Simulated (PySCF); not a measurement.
**InF (SMILES [F][In]) at HF/3-21G**

Aim: the vertical singlet–triplet gap of InF at HF/3-21G, from 2 runs. 

Program for the calculation: PySCF 2.14.0.

4 further runs of the same task are left out: 4 set aside as unsound or not needed. Runs told in other sessions of the task aren't counted.

## 1. The molecule

InF has 2 atoms, charge 0, and is taken as a singlet. As SMILES, `[F][In]`. The shape comes from GFN2-xTB, which is rough for such elements, and wasn't checked as a minimum.

Bond lengths: F1–In2 2.025 Å.

## 2. A single-point energy at HF/3-21G

Contents of mol.xyz:

```xyz
2
FIn
F      0.000000     0.000000     0.000000
In     0.000000     0.000000     2.025490
```

Contents of calc.py:

```python
from pyscf import gto, scf

molecule = gto.M(
    atom='mol.xyz',
    charge=0,
    max_memory=1860,
    verbose=3,
    basis='3-21g',
)

myscf = scf.RHF(molecule)
myscf.conv_tol = 1e-10
myscf.kernel()
if not myscf.converged:
    myscf = myscf.newton().run(myscf.mo_coeff, myscf.mo_occ)

energy = myscf.e_tot
print('Final energy', energy)
```

Command:

```console
$ OMP_NUM_THREADS=1 python calc.py
```

What it wrote:

```text
converged SCF energy = -5813.68435161528
Final energy -5813.684351615276
```

It took 0.56 s on 1 thread of Arm Neoverse V2, shared host; peak memory 0.12 GiB.

## 3. The triplet at the same level

Contents of calc.py:

```python
from pyscf import gto, scf

system = gto.Mole()
system.atom = [
    ('F', (0.000000, 0.000000, 0.000000)),
    ('In', (0.000000, 0.000000, 2.025490)),
]
system.max_memory = 1860
system.charge = 0
system.spin = 2
system.basis = '3-21g'
system.verbose = 4
system.build()

mf = scf.UHF(system)
mf.conv_tol = 1e-10
mf.kernel()
if not mf.converged:
    mf = mf.newton().run(mf.mo_coeff, mf.mo_occ)

etot = mf.e_tot
print('E = %.10f Eh' % etot)
```

Command:

```console
$ OMP_NUM_THREADS=1 python calc.py
```

What it wrote:

```text
PySCF version 2.14.0

[INPUT] num. atoms = 2
[INPUT] num. electrons = 58
[INPUT] charge = 0
[INPUT] spin (= nelec alpha-beta = 2S) = 2
[INPUT] symmetry False subgroup None
[INPUT] Mole.unit = angstrom
[INPUT] Symbol           X                Y                Z      unit          X                Y                Z       unit  Magmom
[INPUT]  1 F      0.000000000000   0.000000000000   0.000000000000 AA    0.000000000000   0.000000000000   0.000000000000 Bohr   0.0
[INPUT]  2 In     0.000000000000   0.000000000000   2.025490000000 AA    0.000000000000   0.000000000000   3.827621368045 Bohr   0.0

nuclear repulsion = 115.215157821426
number of shells = 18
number of NR pGTOs = 96
number of NR cGTOs = 40
basis = 3-21g
ecp = {}

******** <class 'pyscf.scf.uhf.UHF'> ********
method = UHF
initial guess = minao
damping factor = 0
level_shift factor = 0
DIIS = <class 'pyscf.scf.diis.CDIIS'>
diis_start_cycle = 1
diis_space = 8
diis_damp = 0
SCF conv_tol = 1e-10
SCF conv_tol_grad = None
SCF max_cycles = 50
direct_scf = True
direct_scf_tol = 1e-13
number electrons alpha = 30  beta = 28
Set gradient conv threshold to 1e-05
init E= -5801.45158661748

[... the frontier-level lines of each cycle are left out ...]



cycle= 1 E= -5813.51303213416  delta_E= -12.1  |g|= 0.406  |ddm|= 1.27
cycle= 2 E= -5813.56185968274  delta_E= -0.0488  |g|=  0.3  |ddm|= 0.56
cycle= 3 E= -5813.58781489059  delta_E= -0.026  |g|= 0.0286  |ddm|= 0.164
cycle= 4 E= -5813.58959911821  delta_E= -0.00178  |g|= 0.00592  |ddm|= 0.11
cycle= 5 E= -5813.58968377261  delta_E= -8.47e-05  |g|= 0.00131  |ddm|= 0.0235
cycle= 6 E= -5813.58968723804  delta_E= -3.47e-06  |g|= 0.000461  |ddm|= 0.00352
cycle= 7 E= -5813.58968774891  delta_E= -5.11e-07  |g|= 0.000163  |ddm|= 0.00148
cycle= 8 E= -5813.58968783054  delta_E= -8.16e-08  |g|= 9.6e-05  |ddm|= 0.000567
cycle= 9 E= -5813.58968787286  delta_E= -4.23e-08  |g|= 5.65e-05  |ddm|= 0.000442
cycle= 10 E= -5813.58968789267  delta_E= -1.98e-08  |g|= 5.02e-06  |ddm|= 0.00054
cycle= 11 E= -5813.58968789274  delta_E= -6.28e-11  |g|= 9.65e-07  |ddm|= 2.46e-05
Extra cycle  E= -5813.58968789274  delta_E=    0  |g|= 4.76e-07  |ddm|= 1.54e-06
converged SCF energy = -5813.58968789274  <S^2> = 2.0061179  2S+1 = 3.0040758
E = -5813.5896878927 Eh
```

Wall time 0.58 s (1 thread of Arm Neoverse V2, shared host); peak memory 0.12 GiB.

## 4. What came out

At HF/3-21G:

| quantity | value |
| --- | --- |
| singlet: total energy | -5813.68435 Eh |
| singlet: dipole moment | 2.36 D |
| singlet: HOMO energy | -8.77 eV |
| singlet: LUMO energy | 0.88 eV |
| singlet: HOMO–LUMO gap | 9.64 eV |
| triplet: total energy | -5813.58969 Eh |
| triplet: dipole moment | 4.01 D |
| triplet: HOMO energy (highest over α and β) | -5.93 eV |
| triplet: LUMO energy (lowest over α and β) | -1.27 eV |
| triplet: ⟨S²⟩ | 2.006 |
| vertical energy of the triplet above the singlet | 2.576 eV |

What this shows: At this shape the triplet lies 2.58 eV (59 kcal/mol) above the singlet. Relativity is left out (singlet) although the molecule holds a heavy atom. Relativity is left out (triplet) although the molecule holds a heavy atom.
